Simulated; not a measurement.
# LiBH4: what a guessed cell relaxes into, part 2 of 2

Where does this trial cell of LiBH4 go when cell and atoms are let free?

DFT PBE, scalar-relativistic, plane waves, PAW. The steps go on from the part before.

### 4 Final relaxation

The end of the coarse run is made exact in the group found at a tolerance of 0.06 Å and reduced to its primitive cell.

Contents of input.yaml:

```yaml
crystal:
  lattice:
    - [3.2451889522, -1.8479297498, 0.0]
    - [3.2451889522, 1.8479297498, 0.0]
    - [-2.568787574, 0.0, 3.9654462729]
  atoms:
    - { symbol: Li, position: [0.5, 0.5, 0.0] }
    - { symbol: B, position: [0.0, 0.0, 0.5] }
    - { symbol: H, position: [0.5, 0.0, 0.0] }
    - { symbol: H, position: [0.0, 0.5, 0.0] }
    - { symbol: H, position: [0.685270393, 0.314729607, 0.5] }
    - { symbol: H, position: [0.314729607, 0.685270393, 0.5] }
basis:
  ecutwfc: 420
kpoints:
  mp_grid: { grid: [12, 12, 10] }
hamiltonian:
  xc: pbe
scf:
  occupations: { method: gaussian, width: 0.1 }
output:
  forces: true
  stress: true
  eigenvalues: true
  write_density: true
  write_potential: true
  elf: true
  volumetric_format: npy
relax:
  adjacent_minimum: "off"
  f_tol: 0.01
  max_steps: 80
  cell: { stress_tol: 0.05 }
```

Started as:

```console
$ dft run input.yaml --threads 1 --pin off --max-ram 2560MiB --backend cpu --events-out ev --progress --plain --runs-dir out
```

Output:

```text
Warning: RAYON_NUM_THREADS=1 ignored (pool sized by the plan → 1); use --threads N
Engine: dft, x86_64-unknown-linux-gnu
Pseudopotentials: kind: paw
Pseudopotential: Li, paw, valence charge 3, recommended cutoff 420 eV (normal), Li.paw
Pseudopotential: B, paw, valence charge 3, recommended cutoff 420 eV (normal), B.paw
Pseudopotential: H, paw, valence charge 1, recommended cutoff 420 eV (normal), H.paw
Functional definition: PBE
  parameter kappa = 0.804
  parameter beta = 0.06672455060314922
  exchange = pbe_x(kappa = kappa, mu = beta*pi^2/3)
  correlation = pbe_c(beta = beta)
Crystal: 6 atoms, lattice volume = 47.561 Å³
Basis set: ecut = 420 eV, 943 PW (Γ), exchange–correlation on 50×50×64 points (8 copies of the dense FFT grid, shifted against one another)
Bands: 11, of which v1, the nominal top of the filled ones, is band 5 counted from 1 (4 counted from 0)
Symmetry: 4 space group operations
Space group: C2/m (ITA 12), of the structure as read, at distance tolerance 3.6e-5 Å
k-points: 398 of 1440
Non-local potential: Li, projectors of the file, l = 0: 3, l = 1: 2, l = 2: 1
Non-local potential: B, projectors of the file, l = 0: 2, l = 1: 2, l = 2: 1
Non-local potential: H, projectors of the file, l = 0: 2, l = 1: 1
PAW form: soft (Blöchl's): semilocal exchange-correlation on the pseudo side does not see the compensation charge
PAW one-centre angular grid: Li, 110 points (default); XC on 64 Gauss nodes
PAW one-centre angular grid: B, 110 points (default); XC on 64 Gauss nodes
PAW one-centre angular grid: H, 110 points (default); XC on 64 Gauss nodes
Initial density: superposition of atomic densities (neutral atoms: chi_scale 0, normalization atom), corrected by the library's trained network
Initial wavefunctions: pseudopotential atomic-orbital guess
Functional: x = pbe(κ = 0.804, μ = 0.2195149727645171), c = pbe(β = 0.06672455060314922)
SCF iter   1: F=—  HF=-420.069622 eV  |F-HF|=—  |Δ(HF+E_count)|=         —  Δρ=1.34e-2  dr2=8.43e-2  ethr=1.77e-3  ⟨swp⟩=5.2  Hψ=24499  notcnv=0
preconditioner: auto → none  [metal: Δε(μ)=0.003 eV  Ē_g=10.789 eV  σ=0.100 eV  W_gap=0.02  n_scr=8 (ndim 8)  ℏωp=15.2 eV  f_vac=0.000  D(μ)=1.14/eV (n_scr^D=8)  sad-step TF]
SCF iter   2: F=—  HF=-420.060884 eV  |F-HF|=—  |Δ(HF+E_count)|=   8.74e-3  Δρ=7.93e-3  dr2=3.60e-2  ethr=8.43e-4  ⟨swp⟩=1.0  Hψ=7562  notcnv=0  defer=80
SCF iter   3: F=—  HF=-420.054030 eV  |F-HF|=—  |Δ(HF+E_count)|=   6.85e-3  Δρ=1.06e-3  dr2=4.42e-4  ethr=3.60e-4  ⟨swp⟩=2.3  Hψ=4935  notcnv=0  defer=80
SCF iter   4: F=—  HF=-420.054077 eV  |F-HF|=—  |Δ(HF+E_count)|=   4.64e-5  Δρ=1.90e-4  dr2=8.01e-6  ethr=4.42e-6  ⟨swp⟩=2.2  Hψ=5106  notcnv=0  defer=80
SCF iter   5: F=—  HF=-420.054097 eV  |F-HF|=—  |Δ(HF+E_count)|=   2.07e-5  Δρ=3.41e-5  dr2=6.26e-7  ethr=8.01e-8  ⟨swp⟩=2.0  Hψ=5257  notcnv=0  defer=120
SCF iter   6: F=-420.054098 eV  HF=-420.054098 eV  |F-HF|=3.32e-9  |Δ(HF+E_count)|=   1.95e-7  Δρ=3.12e-6  dr2=3.30e-9  ethr=1.00e-9  ⟨swp⟩=11.3  Hψ=28035  notcnv=0
SCF 1 converged in 6 iterations: F = -420.054098 eV  dr2 = 3.30e-9
relax step   1: F+E_penalty+E_count = -420.05409765 eV  Δ(F+E_penalty+E_count) = +0.000e0 eV  max|allowed force component| = 2.125e-3 eV/Å  Δτ_max = 0.0000 Å  P = -0.106 GPa  Ω = 47.561 Å³  (6 SCF iters, dr2 threshold 1.00e-7 eV, accepted)
Crystal: 6 atoms, lattice volume = 47.351 Å³
Basis set: ecut = 420 eV, 935 PW (Γ), exchange–correlation on 50×50×64 points (8 copies of the dense FFT grid, shifted against one another)
Initial density: handed on by an earlier stage of this run
Initial wavefunctions: those handed on with the density
iter 1 solved again at ethr=1.27e-5 eV; its pass at ethr=3.10e-3 eV (dr2=1.27e-3 eV) is discarded
SCF iter   1: F=—  HF=-420.055021 eV  |F-HF|=—  |Δ(HF+E_count)|=         —  Δρ=1.51e-3  dr2=1.19e-3  ethr=1.27e-5  ⟨swp⟩=2.5  Hψ=30851  notcnv=0
preconditioner: auto → none  [metal: Δε(μ)=0.006 eV  Ē_g=10.865 eV  σ=0.100 eV  W_gap=0.04  n_scr=8 (ndim 8)  ℏωp=15.3 eV  f_vac=0.000  D(μ)=1.34/eV (n_scr^D=12)]
SCF iter   2: F=—  HF=-420.054744 eV  |F-HF|=—  |Δ(HF+E_count)|=   2.77e-4  Δρ=5.58e-4  dr2=1.19e-4  ethr=1.19e-5  ⟨swp⟩=1.3  Hψ=4785  notcnv=0
SCF iter   3: F=—  HF=-420.054739 eV  |F-HF|=—  |Δ(HF+E_count)|=   4.94e-6  Δρ=1.43e-4  dr2=5.74e-6  ethr=1.19e-6  ⟨swp⟩=1.7  Hψ=5377  notcnv=0
iter 4 did not close the SCF: its close was put off for the readings that it lacked (scf_convergence_deferred on its scf_iter line)
SCF iter   4: F=-420.054741 eV  HF=-420.054741 eV  |F-HF|=1.10e-7  |Δ(HF+E_count)|=   1.60e-6  Δρ=1.85e-5  dr2=1.83e-7  ethr=5.74e-8  ⟨swp⟩=2.3  Hψ=5918  notcnv=0
iter 5 did not close the SCF: its close was put off for the readings that it lacked (scf_convergence_deferred on its scf_iter line)
SCF iter   5: F=-420.054741 eV  HF=-420.054741 eV  |F-HF|=1.32e-9  |Δ(HF+E_count)|=   4.04e-8  Δρ=6.97e-6  dr2=1.75e-8  ethr=1.83e-9  ⟨swp⟩=1.9  Hψ=5285  notcnv=0
SCF iter   6: F=-420.054741 eV  HF=-420.054741 eV  |F-HF|=6.70e-11  |Δ(HF+E_count)|=   4.58e-9  Δρ=8.05e-7  dr2=2.15e-10  ethr=1.75e-10  ⟨swp⟩=5.1  Hψ=19504  notcnv=0
SCF 2 converged in 6 iterations: F = -420.054741 eV  dr2 = 2.15e-10
relax step   2: F+E_penalty+E_count = -420.05474060 eV  Δ(F+E_penalty+E_count) = -6.430e-4 eV  max|allowed force component| = 3.208e-2 eV/Å  Δτ_max = 0.0082 Å  P = +0.046 GPa  Ω = 47.351 Å³  energy of the carried Pulay correction = +2.299e-4 eV  (6 SCF iters, dr2 threshold 5.84e-7 eV, accepted)
Crystal: 6 atoms, lattice volume = 47.397 Å³
iter 1 solved again at ethr=5.78e-6 eV; its pass at ethr=3.10e-3 eV (dr2=5.78e-4 eV) is discarded
SCF iter   1: F=—  HF=-420.055296 eV  |F-HF|=—  |Δ(HF+E_count)|=         —  Δρ=8.24e-4  dr2=5.64e-4  ethr=5.78e-6  ⟨swp⟩=2.4  Hψ=29433  notcnv=0
preconditioner: auto → none  [metal: Δε(μ)=0.005 eV  Ē_g=10.859 eV  σ=0.100 eV  W_gap=0.03  n_scr=8 (ndim 8)  ℏωp=15.3 eV  f_vac=0.000  D(μ)=1.33/eV (n_scr^D=12)]
SCF iter   2: F=—  HF=-420.055185 eV  |F-HF|=—  |Δ(HF+E_count)|=   1.11e-4  Δρ=2.78e-4  dr2=4.71e-5  ethr=5.64e-6  ⟨swp⟩=1.0  Hψ=4378  notcnv=0
SCF iter   3: F=—  HF=-420.055184 eV  |F-HF|=—  |Δ(HF+E_count)|=   1.45e-6  Δρ=8.20e-5  dr2=2.12e-6  ethr=4.71e-7  ⟨swp⟩=1.0  Hψ=4381  notcnv=0
SCF iter   4: F=—  HF=-420.055184 eV  |F-HF|=—  |Δ(HF+E_count)|=   4.40e-7  Δρ=2.38e-5  dr2=2.82e-7  ethr=2.12e-8  ⟨swp⟩=2.2  Hψ=5670  notcnv=0
iter 5 did not close the SCF: its close was put off for the readings that it lacked (scf_convergence_deferred on its scf_iter line)
SCF iter   5: F=-420.055184 eV  HF=-420.055184 eV  |F-HF|=1.42e-8  |Δ(HF+E_count)|=   8.39e-8  Δρ=8.19e-6  dr2=2.94e-8  ethr=2.82e-9  ⟨swp⟩=2.2  Hψ=5129  notcnv=0
SCF iter   6: F=-420.055184 eV  HF=-420.055184 eV  |F-HF|=3.18e-10  |Δ(HF+E_count)|=   3.48e-9  Δρ=1.06e-6  dr2=6.27e-10  ethr=2.94e-10  ⟨swp⟩=5.3  Hψ=20863  notcnv=0
SCF 3 converged in 6 iterations: F = -420.055184 eV  dr2 = 6.27e-10
relax step   3: F+E_penalty+E_count = -420.05518433 eV  Δ(F+E_penalty+E_count) = -4.437e-4 eV  max|allowed force component| = 2.790e-3 eV/Å  Δτ_max = 0.0018 Å  P = +0.033 GPa  Ω = 47.397 Å³  energy of the carried Pulay correction = +1.878e-4 eV  (6 SCF iters, dr2 threshold 1.59e-7 eV, accepted)
Crystal: 6 atoms, lattice volume = 47.366 Å³
Basis set: ecut = 420 eV, 931 PW (Γ), exchange–correlation on 50×50×64 points (8 copies of the dense FFT grid, shifted against one another)
iter 1 solved again at ethr=1.46e-5 eV; its pass at ethr=3.10e-3 eV (dr2=1.46e-3 eV) is discarded
SCF iter   1: F=—  HF=-420.055816 eV  |F-HF|=—  |Δ(HF+E_count)|=         —  Δρ=1.31e-3  dr2=1.44e-3  ethr=1.46e-5  ⟨swp⟩=2.6  Hψ=31171  notcnv=0
preconditioner: auto → none  [metal: Δε(μ)=0.003 eV  Ē_g=10.865 eV  σ=0.100 eV  W_gap=0.02  n_scr=8 (ndim 8)  ℏωp=15.3 eV  f_vac=0.000  D(μ)=1.25/eV (n_scr^D=12)]
SCF iter   2: F=—  HF=-420.055519 eV  |F-HF|=—  |Δ(HF+E_count)|=   2.98e-4  Δρ=4.41e-4  dr2=1.24e-4  ethr=1.44e-5  ⟨swp⟩=1.0  Hψ=4378  notcnv=0
SCF iter   3: F=—  HF=-420.055497 eV  |F-HF|=—  |Δ(HF+E_count)|=   2.14e-5  Δρ=1.07e-4  dr2=3.44e-6  ethr=1.24e-6  ⟨swp⟩=1.0  Hψ=4378  notcnv=0
SCF iter   4: F=—  HF=-420.055506 eV  |F-HF|=—  |Δ(HF+E_count)|=   8.68e-6  Δρ=7.90e-6  dr2=1.72e-8  ethr=3.44e-8  ⟨swp⟩=2.3  Hψ=5818  notcnv=0
iter 5 did not close the SCF: its close was put off for the readings that it lacked (scf_convergence_deferred on its scf_iter line)
SCF iter   5: F=-420.055506 eV  HF=-420.055506 eV  |F-HF|=5.35e-10  |Δ(HF+E_count)|=   2.29e-8  Δρ=1.54e-6  dr2=6.48e-10  ethr=1.72e-10  ⟨swp⟩=2.1  Hψ=5917  notcnv=0
SCF iter   6: F=-420.055506 eV  HF=-420.055506 eV  |F-HF|=5.74e-12  |Δ(HF+E_count)|=  6.90e-10  Δρ=1.97e-7  dr2=9.81e-12  ethr=6.48e-12  ⟨swp⟩=4.2  Hψ=18127  notcnv=0
SCF 4 converged in 6 iterations: F = -420.055506 eV  dr2 = 9.81e-12
relax step   4: F+E_penalty+E_count = -420.05550620 eV  Δ(F+E_penalty+E_count) = -3.219e-4 eV  max|allowed force component| = 5.569e-3 eV/Å  Δτ_max = 0.0013 Å  P = -0.015 GPa  Ω = 47.366 Å³  energy of the carried Pulay correction = +2.460e-4 eV  (6 SCF iters, accepted)
Basis set: ecut = 420 eV, 931 PW (Γ), exchange–correlation on 54×54×64 points (8 copies of the dense FFT grid, shifted against one another)
Initial wavefunctions: pseudopotential atomic-orbital guess (no wavefunctions were taken with the density)
iter 1 solved again at ethr=5.33e-8 eV; its pass at ethr=3.10e-3 eV (dr2=5.33e-6 eV) is discarded
SCF iter   1: F=—  HF=-420.055262 eV  |F-HF|=—  |Δ(HF+E_count)|=         —  Δρ=1.12e-4  dr2=2.20e-7  ethr=5.33e-8  ⟨swp⟩=3.2  Hψ=36006  notcnv=0
preconditioner: auto → none  [metal: Δε(μ)=0.014 eV  Ē_g=10.863 eV  σ=0.100 eV  W_gap=0.08  n_scr=8 (ndim 8)  ℏωp=15.3 eV  f_vac=0.000  D(μ)=1.30/eV (n_scr^D=12)]
SCF iter   2: F=—  HF=-420.055336 eV  |F-HF|=—  |Δ(HF+E_count)|=   7.42e-5  Δρ=5.64e-5  dr2=5.75e-8  ethr=2.20e-9  ⟨swp⟩=2.3  Hψ=5931  notcnv=0
SCF iter   3: F=—  HF=-420.055359 eV  |F-HF|=—  |Δ(HF+E_count)|=   2.34e-5  Δρ=9.28e-7  dr2=5.12e-10  ethr=5.75e-10  ⟨swp⟩=2.0  Hψ=5983  notcnv=0
iter 4 did not close the SCF: its close was put off for the readings that it lacked (scf_convergence_deferred on its scf_iter line)
SCF iter   4: F=-420.055359 eV  HF=-420.055359 eV  |F-HF|=4.84e-10  |Δ(HF+E_count)|=  3.01e-11  Δρ=3.59e-7  dr2=2.13e-11  ethr=5.12e-12  ⟨swp⟩=1.6  Hψ=5025  notcnv=0
iter 5 did not close the SCF: its close was put off for the readings that it lacked (scf_convergence_deferred on its scf_iter line)
SCF iter   5: F=-420.055359 eV  HF=-420.055359 eV  |F-HF|=7.28e-12  |Δ(HF+E_count)|=  4.86e-10  Δρ=4.51e-8  dr2=6.05e-13  ethr=1.00e-12  ⟨swp⟩=2.0  Hψ=5898  notcnv=0
SCF iter   6: F=-420.055359 eV  HF=-420.055359 eV  |F-HF|=1.14e-13  |Δ(HF+E_count)|=  7.45e-12  Δρ=8.89e-9  dr2=6.43e-14  ethr=1.00e-12  ⟨swp⟩=3.2  Hψ=14957  notcnv=0
SCF 5 converged in 6 iterations: F = -420.055359 eV  dr2 = 6.43e-14
relax step   5: F+E_penalty+E_count = -420.05535913 eV  Δ(F+E_penalty+E_count) = +1.471e-4 eV  max|allowed force component| = 6.042e-3 eV/Å  Δτ_max = 0.0000 Å  P = -0.019 GPa  Ω = 47.366 Å³  stress off target by 4.26e-2 GPa  SCF on the basis re-selected at this cell (its energy is not comparable with the rows above)  (6 SCF iters)
basis re-selected at this cell: Δ(F+E_penalty+E_count) = +1.471e-4 eV, ΔP = -0.004 GPa vs the last step (what re-selecting the basis moved, of the pressure what is left beyond the Pulay correction that the steps carried, after the strain that the cell walked since its last selection, with what the two solves' SCF thresholds leave and, on support functions, any second-order correction that the steps lacked; it is no measure of the basis error at this ecutwfc). The dense FFT grid was sized anew with the basis: this SCF ran on 27×27×32 points, the steps before it on 25×25×32, so part of this shift can come from that change (see relax.cell in the input reference). This SCF's stress stands 4.26e-2 GPa from its target on what of the cell is left free (relax.cell.stress_tol is 5.00e-2 GPa) and its largest allowed force component is 6.04e-3 eV/Å (relax.f_tol is 1.00e-2 eV/Å): within both
SCF converged after 6 iterations
Free energy (F): -420.055359 eV
Harris-Foulkes:  -420.055359 eV  (|F-HF|=1.14e-13)
Internal energy: -420.048850 eV  (E = F + TS)
E sigma→0 (E₀):  -420.052104 eV
Entropy (-TS):   -0.006510 eV (-1.085 meV/atom)
Fermi energy:    1.717949 eV
--- Per-component energies (eV) ---
  E_band       = -117.702823
  E_kinetic    = 117.396363
  E_local      = -225.834504  (includes V_loc(G=0)·N_el)
  E_nonlocal   = -13.929504
  E_hartree    = 58.262296
  E_xc         = -75.492921
  E_vxc        = -94.051792  (∫ρ·V_xc dr)
  E_paw        = -101.545810  (= ΣΔE_a)
  E_vpaw       = -17.803417  (= ΣTr[D̂ρ^β])
  E_aug_tail   = -0.004563  (compensation charges beyond the density's cutoff)
  E_ewald      = -178.900207
  E_smearing   = -0.006510  (= −TS)
  E_closure    = 0.000000  (closes the sum)
  Σ components = -420.055359   (vs F -420.055359, Δ=0.00e0)
--- Forces (eV/Å), atoms counted from 1 ---
  atom   1  Li     0.00000000     0.00000000     0.00000000
  atom   2  B      0.00000000     0.00000000     0.00000000
  atom   3  H      0.00000000    -0.00000000     0.00000000
  atom   4  H      0.00000000     0.00000000     0.00000000
  atom   5  H      0.00000000     0.00604245    -0.00000000
  atom   6  H      0.00000000    -0.00604245     0.00000000
  max |Σ_I F_I| component: 3.55e-30 eV/Å
--- Stress (GPa, compression-positive) ---
        0.009169      -0.000000      -0.002657
       -0.000000      -0.023352      -0.000000
       -0.002657      -0.000000      -0.042470
  P = ⅓ Tr σ = -0.0189 GPa (-0.189 kbar)
--- Band table (eV; the first three rows and the last of 398) ---
  k-point 0: bands = ["-44.3448", "-9.2924", "-2.5476", "-1.6706", "1.3855", "3.5355", "3.5766", "6.0412", "8.4682", "9.3122", "10.9270"]
  k-point 1: bands = ["-44.3448", "-9.2328", "-2.5802", "-2.2039", "2.0208", "3.5476", "3.6851", "5.9873", "8.3876", "9.5288", "10.7154"]
  k-point 2: bands = ["-44.3447", "-9.0627", "-3.1839", "-2.6623", "3.2730", "3.5854", "3.9744", "5.8641", "8.2950", "9.7500", "10.2494"]
  k-point 397: bands = ["-44.3430", "-8.5812", "-2.8136", "-1.6258", "-0.4771", "2.1400", "2.5513", "4.9772", "8.9548", "9.2119", "10.2402"]
--- Relaxed structure (4 steps of the walk, 4 accepted, 1 SCFs on fresh bases) ---
  F+E_penalty+E_count = -420.05535913 eV   max|allowed force component| = 6.042e-3 eV/Å   (the final SCF, on the basis selected at the relaxed cell)
  cell:  # Å, volume = 47.3658 Å³
    - [3.2854305922913003, -1.8342162693095074, -0.018704473498891844]
    - [3.2854305922913003, 1.8342162693095074, -0.01870447349889185]
    - [-2.623497426757969, -5.0502906521226636e-18, 3.944929477942539]
  atoms:
    - { symbol: Li, position: [0.5, 0.5, 0.0] }
    - { symbol: B, position: [-2.7755575615628914e-17, -2.7755575615628914e-17, 0.5] }
    - { symbol: H, position: [0.49999999999999994, 2.2985086056692694e-17, 0.0] }
    - { symbol: H, position: [2.2659825404947043e-17, 0.49999999999999994, 0.0] }
    - { symbol: H, position: [0.683175286249397, 0.3168247137506033, 0.5] }
    - { symbol: H, position: [0.3168247137506033, 0.683175286249397, 0.5] }
```

It took 2.4 min on 1 thread of Intel Xeon at 2.50GHz (Skylake/Cascade Lake), shared host; peak memory 0.54 GiB.

The steps of the relaxation:

```
step  energy from step 1 (eV/cell)  largest force component (eV/Å)  pressure (GPa)  volume (Å³)
   1                        0.0000                          0.0021           -0.11        47.56
   2                       -0.0006                          0.0321            0.05        47.35
   3                       -0.0011                          0.0028            0.03        47.40
   4                       -0.0014                          0.0056           -0.02        47.37
   5                       -0.0013                          0.0060           -0.02        47.37
```

Step 1 is the start. Step 5 repeats the geometry before it on a plane-wave basis chosen anew for that cell, so its energy need not be comparable with the rows above.

Lengths and angles in the start's conventional setting:

|  | before | after | change |
| --- | --- | --- | --- |
| a (Å) | 6.490 | 6.571 | +1.2 % |
| b (Å) | 3.696 | 3.668 | -0.7 % |
| c (Å) | 4.725 | 4.738 | +0.3 % |
| β (°) | 122.93 | 123.95 | +0.8 % |
| volume (Å³/atom) | 7.93 | 7.89 | -0.4 % |
| shortest distance (Å) | 1.163 | 1.162 | -0.1 % |
| space group (0.01 Å) | C2/m | C2/m | same |

Forces and stress were held to the start's 4 operations: a distortion of lower symmetry was not tested.

Axes a, b and c in the maps are those of this run's conventional cell (a, b, c = 6.571, 3.668, 4.738 Å).

Density in a lattice plane of the grid's cell (edges 3.67 and 4.74 Å, at 0.000 of the third edge), which holds Li and B and H.

Ten even steps from '0' (0.02 e/Å³) to '9' (8.79 e/Å³):
```
000000014641000000
000000001110000000
000000000000000000
000000000000000000
000000000000000000
000000000000000000
000000000000000000
000000000000000000
001111100000111110
001112210001221110
001111100000111110
000000000000000000
000000000000000000
000000000000000000
000000000000000000
000000000000000000
000000000000000000
000000001110000000
000000014641000000
000000027972000000
```
Columns run along the first of these edges and rows up along the second, over one cell in 18 and 20 even steps from the bottom left corner. Atoms in the plane (fractional): Li at (0.50, 0.00), B at (1.00, 0.50), H at (0.32, 0.50), H at (0.68, 0.50).

ELF in the same plane.

Values, 12 rows by 10 columns:
```
0.08 0.08 0.06 0.02 0.42 0.91 0.42 0.02 0.06 0.08
0.14 0.15 0.13 0.06 0.01 0.00 0.01 0.06 0.13 0.15
0.30 0.30 0.25 0.16 0.06 0.03 0.06 0.16 0.25 0.30
0.45 0.59 0.72 0.64 0.30 0.08 0.30 0.64 0.72 0.59
0.08 0.66 0.96 0.98 0.82 0.20 0.82 0.98 0.96 0.66
0.02 0.69 0.99 1.00 0.92 0.26 0.92 1.00 0.99 0.69
0.08 0.66 0.96 0.98 0.82 0.20 0.82 0.98 0.96 0.66
0.45 0.59 0.72 0.64 0.30 0.08 0.30 0.64 0.72 0.59
0.30 0.30 0.25 0.16 0.06 0.03 0.06 0.16 0.25 0.30
0.14 0.15 0.13 0.06 0.01 0.00 0.01 0.06 0.13 0.15
0.08 0.08 0.06 0.02 0.42 0.91 0.42 0.02 0.06 0.08
0.06 0.05 0.03 0.08 0.95 0.92 0.95 0.08 0.03 0.05
```
Columns run along the first of these edges and rows up along the second, over one cell in 10 and 12 even steps from the bottom left corner. Atoms in the plane (fractional): Li at (0.50, 0.00), B at (1.00, 0.50), H at (0.32, 0.50), H at (0.68, 0.50).

Both are smooth fields of the valence electrons: close to the nuclei they are not physical.

The highest ELF values outside the cores: 1.00 at H.

### 5 Summary of results

This closing draws on all 2 parts. Changes of volume or cell count from the first structure of part 1.

| quantity | value |
| --- | --- |
| symmetry at the end (tolerance 0.05 Å) | space group C2/m (No. 12) |
| conventional cell | a = 6.571 Å, b = 3.668 Å, c = 4.738 Å, α = 90.00°, β = 123.95°, γ = 90.00° |
| volume | 7.89 Å³/atom |
| energy over the elements (uncorrected; H, N, O, F and Cl as molecules) | +0.67 eV/atom |
| gap on the mesh | none (metal) |

What this shows: The space group C2/m (No. 12) is kept, and the volume per atom shrinks by 21.6 % from the first guess. The formation energy is positive, so the separate elements lie lower. No finished test with a distortion of lower symmetry is shown, so the end may be a saddle point.
